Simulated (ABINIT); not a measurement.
EuMo:

```
CELL_PARAMETERS angstrom
3.53145 0.00000 0.00000
0.00000 3.53145 0.00000
0.00000 0.00000 3.53145
ATOMIC_POSITIONS crystal
Eu 0.50000 0.50000 0.50000
Mo 0.00000 0.00000 0.00000
```

The cell was built by a generator and needn't be a form met in nature.

| Property | Result |
| --- | --- |
| Program | ABINIT 10.8.3 (patched build) |
| Task | relaxation of cell and atoms |
| Functional | PBE |
| Potentials or basis | JTH PAW PBE v2.0 |
| Cutoff | 544 eV |
| k mesh | 6 × 6 × 6 |
| Occupations | fermi-dirac, width 0.05 eV |
| Spin | collinear spin, ferromagnetic start |
| Starting moments | [7.0, 1.0] μB |
| Hubbard terms | Eu f U = 5 eV, J = 0.5 eV, Mo d U = 3.5 eV, J = 0.5 eV |

At the start: pressure 11.8 GPa; volume 22.02 Å³/atom.

Problem. How do energy, volume and symmetry change on relaxing?

Solution. Over 5 steps the energy falls by 154.0 meV/atom and the volume is 26.70 Å³/atom (+21.2 %); space group Pm-3m (No. 221, to 0.05 Å); moment 10.07 μB per cell.

The path:
| step | energy change (eV) | largest force (eV/Å) | pressure (GPa) | volume (Å³) |
| --- | --- | --- | --- | --- |
| 1 | 0.0000 | 0.0000 | 11.77 | 44.04 |
| 2 | -0.1046 | 0.0000 | 9.19 | 45.65 |
| 3 | -0.3074 | 0.0000 | 0.43 | 52.90 |
| 4 | -0.3080 | 0.0000 | 0.06 | 53.33 |
| 5 | -0.3080 | 0.0000 | 0.00 | 53.40 |

Final structure:
```
Eu Mo
1.0
     3.76562    0.00000    0.00000
     0.00000    3.76562    0.00000
     0.00000    0.00000    3.76562
Eu Mo
1 1
Direct
  0.50000 0.50000 0.50000
  0.00000 0.00000 0.00000
```

Caveat: the volume moved by over 15 %.

The PBE+U cell relaxation behind this (2 atoms in its input) took 3.5 min of wall time on 4 MPI ranks of Arm Neoverse V2. Command: `mpirun --bind-to none -np 4 abinit run.abi > log 2>&1`. The host was shared with other jobs.
